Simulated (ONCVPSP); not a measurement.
# An ONCV potential for germanium, from input to tests

Task: generate the file, and judge it by its errors in other configurations, its logarithmic derivatives, its ghosts and its cutoff.

Program: ONCVPSP 4.0.1. Reference atom: PBE, scalar-relativistic, spherical and spin-unpolarised. All values are calculated.

## (1) Starting point

The settings as typed:

* element: germanium (Ge, Z = 32)
* type: optimised norm-conserving Vanderbilt (ONCV)
* frozen core: [Ne]
* valence charge: 22
* reference configuration: 3s2 3p6 3d10 4s2 4p2
* partial waves: 3s+4s: rc 1.10 bohr, ncon 4, nbas 7, qcut 11.5 1/bohr, 2 projectors; 3p+4p: rc 0.95 bohr, ncon 4, nbas 8, qcut 11.3 1/bohr, 2 projectors; 3d: rc 1.35 bohr, ncon 4, nbas 9, qcut 9.5 1/bohr, 3 projectors, debl 3.2 Ha
* local potential: polynomial inside 0.60 bohr (lpopt 5, dvloc0 4 Ha)
* core correction: not asked for

The nodes and maxima of the atom's own shells, from an earlier all-electron run, set the scale for the radii.

All-electron outer shells of the reference configuration (PBE, scalar-relativistic, ld1.x):

```csv
shell,level (eV),outermost node (bohr),outermost maximum (bohr)
2s,-1371.79,0.06,0.18
2p,-1198.71,–,0.14
3s,-168.49,0.26,0.54
3p,-115.62,0.23,0.54
3d,-29.31,–,0.50
4s,-11.73,0.77,1.75
4p,-3.90,0.82,2.22
```

## (2) Generation

File Ge.dat:

```
# ATOM AND REFERENCE CONFIGURATION
# atsym  z   nc   nv     iexc    psfile
  Ge 32.00    3    5        4      upf
#
#   n    l    f
    1    0    2.00
    2    0    2.00
    2    1    6.00
    3    0    2.00
    3    1    6.00
    3    2   10.00
    4    0    2.00
    4    1    2.00
#
# PSEUDOPOTENTIAL AND OPTIMIZATION
# lmax
    2
#
#   l,   rc,      ep,       ncon, nbas, qcut
    0    1.10    0.00    4    7   11.50
    1    0.95    0.00    4    8   11.30
    2    1.35    0.00    4    9    9.50
#
# LOCAL POTENTIAL
# lloc, lpopt,  rc(5),   dvloc0
    4    5    0.60    4.00
#
# VANDERBILT-KLEINMAN-BYLANDER PROJECTORs
# l, nproj, debl
    0    2    2.70
    1    2    3.40
    2    3    3.20
#
# MODEL CORE CHARGE
# icmod, fcfact, rcfact
    0    0.00    0.00
#
# LOG DERIVATIVE ANALYSIS
# epsh1, epsh2, depsh
   -8.00    5.00    0.04
#
# OUTPUT GRID
# rlmax, drl
    6.00    0.01
#
# TEST CONFIGURATIONS
# ncnf
    4
# nvcnf
#   n    l    f
    5
    3    0    2.00
    3    1    6.00
    3    2   10.00
    4    0    2.00
    4    1    1.00
#
    5
    3    0    2.00
    3    1    6.00
    3    2   10.00
    4    0    2.00
    4    1    0.00
#
    5
    3    0    2.00
    3    1    6.00
    3    2   10.00
    4    0    1.00
    4    1    0.00
#
    5
    3    0    2.00
    3    1    6.00
    3    2   10.00
    4    0    1.00
    4    1    2.00
#
```

The run is started by

```bash
$ oncvpsp.x < Ge.dat > Ge.out
```

The output, Ge.out (without the consistency checks and plot data):

```text
ONCVPSP  (Optimized Norm-Conservinng Vanderbilt PSeudopotential)
scalar-relativistic version 4.0.1

#   n    l    f        energy (Ha)
    1    0    2.00    -4.0281571E+02
    2    0    2.00    -5.0412488E+01
    2    1    6.00    -4.4051811E+01
    3    0    2.00    -6.1919266E+00
    3    1    6.00    -4.2489733E+00
    3    2   10.00    -1.0771536E+00
    4    0    2.00    -4.3112376E-01
    4    1    2.00    -1.4315416E-01

Reference configufation results
  iterations    25
  all-electron total energy (Ha)   -2.09883316D+03

Begin loop to  construct optimized pseudo wave functions
and semi-local pseudopoentials for all angular momenta

Calculating optimized projector #   1

 for l=   0

    Fraction of norm inside rc  0.961955
    Optimizing pswf for qcut=  11.49 a_B^-1,  ecut=  66.05 Ha
    Residual kinetic energy error=  1.84D-06 Ha

    Energy error per electron        Cutoff
         Ha          eV             Ha
         0.01000     0.27211       29.52
         0.00100     0.02721       44.44
         0.00010     0.00272       53.64
         0.00001     0.00027       60.64

Calculating optimized projector #   2

 for l=   0

    Fraction of norm inside rc  0.062976
    Optimizing pswf for qcut=  11.49 a_B^-1,  ecut=  66.05 Ha
    Residual kinetic energy error=  4.89D-06 Ha

    Energy error per electron        Cutoff
         Ha          eV             Ha
         0.01000     0.27211       14.56
         0.00100     0.02721       41.94
         0.00010     0.00272       53.88
         0.00001     0.00027       63.12

Calculating optimized projector #   1

 for l=   1

    Fraction of norm inside rc  0.878178
    Optimizing pswf for qcut=  11.29 a_B^-1,  ecut=  63.74 Ha
    Residual kinetic energy error=  1.25D-04 Ha

    Energy error per electron        Cutoff
         Ha          eV             Ha
         0.01000     0.27211       45.73
         0.00100     0.02721       55.32
         0.00010     0.00272       65.49
         0.00001     0.00027      200.38

Calculating optimized projector #   2

 for l=   1

    Fraction of norm inside rc  0.021002
    Optimizing pswf for qcut=  11.29 a_B^-1,  ecut=  63.74 Ha
    Residual kinetic energy error=  1.05D-05 Ha

    Energy error per electron        Cutoff
         Ha          eV             Ha
         0.01000     0.27211       31.37
         0.00100     0.02721       44.49
         0.00010     0.00272       55.01
         0.00001     0.00027       64.25

   Wellstate for l =  2  n =  5
     eigenvalue =   2.1228
     asymptotic potential =   2.6228
     half-point radius =  3.2098

   Wellstate for l =  2  n =  6
     eigenvalue =   5.3228
     asymptotic potential =   5.8228
     half-point radius =  2.7965

Calculating optimized projector #   1

 for l=   2

    Fraction of norm inside rc  0.926346
    Optimizing pswf for qcut=   9.51 a_B^-1,  ecut=  45.19 Ha
    Residual kinetic energy error=  1.38D-03 Ha

    Energy error per electron        Cutoff
         Ha          eV             Ha
         0.01000     0.27211       39.48
         0.00100     0.02721       49.64
         0.00010     0.00272      162.65
         0.00001     0.00027      215.56

Calculating optimized projector #   2

 for l=   2

    Fraction of norm inside rc  0.094972
    Optimizing pswf for qcut=   9.51 a_B^-1,  ecut=  45.19 Ha
    Residual kinetic energy error=  2.78D-03 Ha

    Energy error per electron        Cutoff
         Ha          eV             Ha
         0.01000     0.27211       40.36
         0.00100     0.02721       63.31
         0.00010     0.00272      194.44
         0.00001     0.00027      222.09

Calculating optimized projector #   3

 for l=   2

    Fraction of norm inside rc  0.117479
    Optimizing pswf for qcut=   9.51 a_B^-1,  ecut=  45.19 Ha
    Residual kinetic energy error=  1.41D-02 Ha

    Energy error per electron        Cutoff
         Ha          eV             Ha
         0.01000     0.27211       46.53
         0.00100     0.02721       73.91
         0.00010     0.00272      149.63
         0.00001     0.00027      250.59

Construct Vanderbilt / Kleinmman-Bylander projectors

B matrix Hermiticity error, ll=   0
   1   2    1.0095E-03

  Orthonormal projector coefficients  2.4972E+01  3.9603E+00

B matrix Hermiticity error, ll=   1
   1   2    4.8704E-04

  Orthonormal projector coefficients  1.2455E+01  1.8116E+00

B matrix Hermiticity error, ll=   2
   1   2   -3.9414E-04
   1   3    6.3738E-04
   2   3    2.0596E-04

  Orthonormal projector coefficients -3.6977E+02 -8.4685E+00 -5.8093E+00

Pseudoatom total energy -276.922350

Diagnostic tests using Vanderbilt-Kleinman-Bylander pseudopotentials
  1 or more projectors used as specified by nproj input data

   l    rcore       rmatch      e in        delta e   norm test  slope test

   0   1.1006571   1.1340755  -6.1919266   0.0000145   1.0003101   1.0002816
   0   1.1006571   1.1340755  -0.4311238   0.0000139   1.0000618   1.0000480

   1   0.9534557   0.9824047  -4.2489733   0.0000169   1.0002579   1.0002908
   1   0.9534557   0.9824047  -0.1431542   0.0000170   1.0001696   1.0001278

   2   1.3570048   1.3982064  -1.0771536  -0.0000066   1.0002169   1.0002329
   2   1.3570048   1.3982064   2.1228464   0.0000753   1.0003021   1.0003021
   2   1.3570048   1.3982064   5.3228464   0.0001035   1.0002900   1.0002900

 Testing for bound ghosts
   n   l    E NL Schr. Eq   E Basis Diag.   E Cutoff

   1   0       -6.191912       -6.191903    157.19
   2   0       -0.431110       -0.297817    157.19

   2   1       -4.248956       -4.248891    333.90
   3   1       -0.143137        0.358056    333.90

       2                     -262.010128    301.58  WARNING - GHOST(-)
   3   2       -1.077160       -1.077033    301.58

 Testing for highly-localized positive-energy ghosts
       l    <radius>/rc     E Basis Diag.   E Cutoff

       2        0.845008       96.403354    301.58  WARNING - GHOST(+)

       2        0.611591      145.627689    301.58  WARNING - GHOST(+)

Test configuration 0

   n   l     f        eae           eps        diff
   1   0  2.0000 -402.81570560
   2   0  2.0000  -50.41248757
   2   1  6.0000  -44.05181077
   3   0  2.0000   -6.19192659   -6.19191213    1.45D-05
   3   1  6.0000   -4.24897334   -4.24895641    1.69D-05
   3   2 10.0000   -1.07715362   -1.07716018   -6.56D-06
   4   0  2.0000   -0.43112376   -0.43110984    1.39D-05
   4   1  2.0000   -0.14315416   -0.14313720    1.70D-05

    Total energies and differences
      AE_ref= -2.09883316D+03  AE_tst= -2.09883316D+03  dif=  0.00D+00
      PS_ref= -2.76922350D+02  PS_tst= -2.76922350D+02  dif=  3.41D-13
      PSP excitation error= -3.41D-13

Test configuration 1

   n   l     f        eae           eps        diff
   1   0  2.0000 -403.15060002
   2   0  2.0000  -50.74465659
   2   1  6.0000  -44.38432619
   3   0  2.0000   -6.52362329   -6.52416724   -5.44D-04
   3   1  6.0000   -4.58069972   -4.58102899   -3.29D-04
   3   2 10.0000   -1.40818962   -1.40842477   -2.35D-04
   4   0  2.0000   -0.72980429   -0.72979811    6.18D-06
   4   1  1.0000   -0.41315242   -0.41312425    2.82D-05

    Total energies and differences
      AE_ref= -2.09883316D+03  AE_tst= -2.09855959D+03  dif=  2.74D-01
      PS_ref= -2.76922350D+02  PS_tst= -2.76648768D+02  dif=  2.74D-01
      PSP excitation error= -1.25D-05

Test configuration 2

   n   l     f        eae           eps        diff
   1   0  2.0000 -403.55957955
   2   0  2.0000  -51.14734444
   2   1  6.0000  -44.78776752
   3   0  2.0000   -6.92516083   -6.92711448   -1.95D-03
   3   1  6.0000   -4.98220147   -4.98346568   -1.26D-03
   3   2 10.0000   -1.80786425   -1.80866476   -8.01D-04
   4   0  2.0000   -1.07491036   -1.07499396   -8.36D-05

    Total energies and differences
      AE_ref= -2.09883316D+03  AE_tst= -2.09799220D+03  dif=  8.41D-01
      PS_ref= -2.76922350D+02  PS_tst= -2.76081328D+02  dif=  8.41D-01
      PSP excitation error= -6.90D-05

Test configuration 3

   n   l     f        eae           eps        diff
   1   0  2.0000 -404.08879965
   2   0  2.0000  -51.66384468
   2   1  6.0000  -45.30535013
   3   0  2.0000   -7.44173834   -7.44779754   -6.06D-03
   3   1  6.0000   -5.49827965   -5.50282747   -4.55D-03
   3   2 10.0000   -2.31871468   -2.32157315   -2.86D-03
   4   0  1.0000   -1.48670540   -1.48740645   -7.01D-04

    Total energies and differences
      AE_ref= -2.09883316D+03  AE_tst= -2.09671363D+03  dif=  2.12D+00
      PS_ref= -2.76922350D+02  PS_tst= -2.74802275D+02  dif=  2.12D+00
      PSP excitation error= -5.52D-04

Test configuration 4

   n   l     f        eae           eps        diff
   1   0  2.0000 -403.21702464
   2   0  2.0000  -50.80837881
   2   1  6.0000  -44.44803262
   3   0  2.0000   -6.58942677   -6.59125883   -1.83D-03
   3   1  6.0000   -4.64628796   -4.64781297   -1.53D-03
   3   2 10.0000   -1.47187159   -1.47292787   -1.06D-03
   4   0  1.0000   -0.76580823   -0.76591733   -1.09D-04
   4   1  2.0000   -0.44188817   -0.44190412   -1.60D-05

    Total energies and differences
      AE_ref= -2.09883316D+03  AE_tst= -2.09823926D+03  dif=  5.94D-01
      PS_ref= -2.76922350D+02  PS_tst= -2.76328360D+02  dif=  5.94D-01
      PSP excitation error= -9.23D-05
```

Wall time 3.8 s (1 thread, shared host).

Partial waves on a coarse radial grid (AE all-electron, PS pseudo):

```tsv
r (bohr)	3p AE	3p PS	3d AE	3d PS
0.068	-0.5667	0.0571	0.0708	0.0051
0.135	-0.6688	0.2135	0.3006	0.0374
0.202	-0.2413	0.4412	0.5804	0.1169
0.270	0.3283	0.7029	0.8265	0.2531
0.338	0.8086	0.9511	1.0017	0.4395
0.405	1.1254	1.1471	1.1041	0.6542
0.473	1.2947	1.2751	1.1481	0.8769
0.540	1.3437	1.3246	1.1470	1.0707
0.608	1.3124	1.3048	1.1156	1.2152
0.675	1.2321	1.2319	1.0656	1.2898
0.742	1.1254	1.1268	1.0047	1.2948
0.810	1.0060	1.0064	0.9374	1.2380
0.878	0.8857	0.8855	0.8684	1.1355
0.945	0.7725	0.7723	0.8013	1.0081
1.013	0.6663	0.6662	0.7355	0.8716
1.080	0.5720	0.5718	0.6740	0.7474
1.148	0.4871	0.4869	0.6153	0.6444
1.215	0.4139	0.4138	0.5615	0.5686
1.283	0.3495	0.3494	0.5110	0.5115
1.350	0.2949	0.2948	0.4652	0.4651
1.418	0.2475	0.2474	0.4225	0.4224
1.485	0.2078	0.2078	0.3840	0.3839
1.553	0.1737	0.1737	0.3484	0.3483
1.620	0.1454	0.1453	0.3164	0.3163
1.688	0.1211	0.1211	0.2868	0.2867
1.755	0.1011	0.1010	0.2603	0.2602
```

## (3) The configuration tests of the same run

Energies count from the reference configuration 3s2 3p6 3d10 4s2 4p2; the error is all-electron less pseudo.

```csv
valence configuration,charge,ΔE all-electron (eV),error AE − PS (meV)
3s2 3p6 3d10 4s2 4p1,+1,7.444,-0.3
3s2 3p6 3d10 4s2 4p0,+2,22.883,-1.9
3s2 3p6 3d10 4s1 4p0,+3,57.675,-15
3s2 3p6 3d10 4s1 4p2,+1,16.161,-2.5
```

## (4) Logarithmic derivatives

Taken from the files of the generation run. The phase is arctan(r·R′/R) of the radial function R, unwrapped, with energies in Ha. A pole is an energy at which the radial function vanishes at the test radius. The pseudo phase is shifted by a multiple of π to meet the all-electron one at the reference energy. Levels narrower than the energy grid can be missing from the poles. The last column is the largest difference on the grid between −0.5 and +0.5 Ha.

| channel | radius (bohr) | reference (Ha) | poles AE | poles PS | window around the reference with phases within 0.05 rad (Ha) | largest difference near zero (rad) |
| --- | --- | --- | --- | --- | --- | --- |
| s | 1.11 | -0.43 | -5.51 | -5.51 | the whole range | 0.000 |
| p | 0.96 | -0.14 | -2.42 | -2.42 | the whole range | 0.000 |
| d | 1.37 | -1.08 | -0.68 | -0.68 | the whole range | 0.000 |

Phases (rad) along the scan:

```tsv
E (Ha)	d AE	d PS	s AE	s PS
-7.96	1.346	1.347	0.880	0.880
-7.24	1.332	1.333	0.226	0.226
-6.52	1.315	1.316	-1.080	-1.080
-5.80	1.294	1.295	-1.497	-1.497
-5.08	1.267	1.268	-1.648	-1.649
-4.36	1.231	1.232	-1.736	-1.736
-3.64	1.177	1.177	-1.804	-1.804
-2.92	1.083	1.084	-1.867	-1.867
-2.20	0.856	0.857	-1.936	-1.936
-1.48	-0.314	-0.313	-2.019	-2.019
-0.76	-1.527	-1.527	-2.130	-2.130
-0.04	-1.810	-1.810	-2.289	-2.289
0.68	-2.019	-2.018	-2.536	-2.536
1.40	-2.323	-2.323	-2.914	-2.914
2.12	-2.928	-2.928	-3.386	-3.387
2.84	-3.721	-3.721	-3.793	-3.795
3.56	-4.166	-4.166	-4.064	-4.066
4.28	-4.376	-4.376	-4.235	-4.238
5.00	-4.494	-4.494	-4.349	-4.351
```

## (5) Plane-wave cutoff and ghosts

From the same output: the cutoffs (Ha) at which the residual kinetic energy of the hardest occupied pseudo-wave falls to 1 and 0.1 mHa per electron are 55 Ha and 163 Ha.

The program's own ghost test: GHOST(-) flagged for d at -7129.7 eV; GHOST(+) flagged for d at 2623.3 eV, d at 3962.7 eV.

Cutoff (Ha) at which the first wave of each channel reaches a given error (Ha per electron):

```tsv
error	s	p	d
1.0e-02	29.5	45.7	39.5
3.2e-03	38.1	50.6	42.7
1.0e-03	44.4	55.3	49.6
3.2e-04	49.5	59.8	115.3
1.0e-04	53.6	65.5	162.6
3.2e-05	57.3	120.2	176.6
1.0e-05	60.6	200.4	215.6
```

## (6) Outcome

```
                                                quantity                              value
  cutoffs for 1 and 0.1 mHa per electron, occupied waves                   55 Ha and 163 Ha
                                            bound ghosts                   d at -7129.66 eV
                                          GHOST(+) flags         d at 2623 eV, d at 3963 eV
                            largest test error (AE − PS)  -15 meV, for 3s2 3p6 3d10 4s1 4p0
largest phase difference near zero energy, channels read                          0.000 rad
```

A bound ghost (d) makes it unfit for use: electrons can fall into a state that the atom doesn't have. By total energies transferability is good: the largest error is 15 meV on 57.7 eV, for 3s2 3p6 3d10 4s1 4p0. Atomic tests can pass in spite of a ghost, since they solve only for the levels asked. By its cutoff, 55 Ha for the looser tolerance, it is hard. The tighter tolerance needs 163 Ha, and converged work needs a cutoff nearer that. Near zero energy the phases of the channels with partial waves agree within 0.001 rad. The program also flags highly localised states, GHOST(+) (d). All of this concerns the isolated atom, not yet a solid.
